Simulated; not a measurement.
# MnHg: relaxed, then solved by several methods

Computed with an electronic-structure code (DFT PBE, with the methods named in each step, unless a step's input says otherwise).

### Step 1. Starting point

It takes space group Pm-3m (No. 221, cubic). The conventional cell has a = 3.315 Å, b = 3.315 Å, c = 3.315 Å, α = 90.00°, β = 90.00°, γ = 90.00°. Around Mn (site symmetry m-3m) lie 8 Hg at 2.87 Å. Around Hg (site symmetry m-3m) lie 8 Mn at 2.87 Å.

Structure file:

```xyz
2
Lattice="3.3150 0.0000 0.0000 0.0000 3.3150 0.0000 0.0000 0.0000 3.3150" Properties=species:S:1:pos:R:3 pbc="T T T"
Mn    1.6575    1.6575    1.6575
Hg    0.0000    0.0000    0.0000
```

Atoms are numbered in the order of the input: Mn1, Hg2.

### Step 2. Cell and atoms relaxed, PAW

input.yaml

```yaml
crystal:
  lattice:
    - [3.315, 0.0, 0.0]
    - [0.0, 3.315, 0.0]
    - [0.0, 0.0, 3.315]
  atoms:
    - { symbol: Mn, position: [0.5, 0.5, 0.5], spin: 4.0 }
    - { symbol: Hg, position: [0.0, 0.0, 0.0] }
magnetization:
  spin_polarized: true
kpoints:
  mp_grid: { grid: [12, 12, 12] }
scf:
  occupations: { method: fermi_dirac, width: 0.05 }
hamiltonian:
  xc: pbe
  pseudopotentials: { kind: paw }
output:
  forces: true
  stress: true
  write_density: true
  write_potential: true
  elf: true
  volumetric_format: npy
relax:
  f_tol: 0.005
  max_steps: 50
  cell: {}
```

The run is started by

```
$ dft run input.yaml --threads 1 --pin off --max-ram 3072MiB --backend cpu --events-out ev --progress --plain --runs-dir out
```

**Question.** How long does this run take on 1 thread of Intel Xeon Platinum 8488C (Sapphire Rapids), shared host, and how much memory does it need?

About 26 s, with a peak of 0.48 GiB.
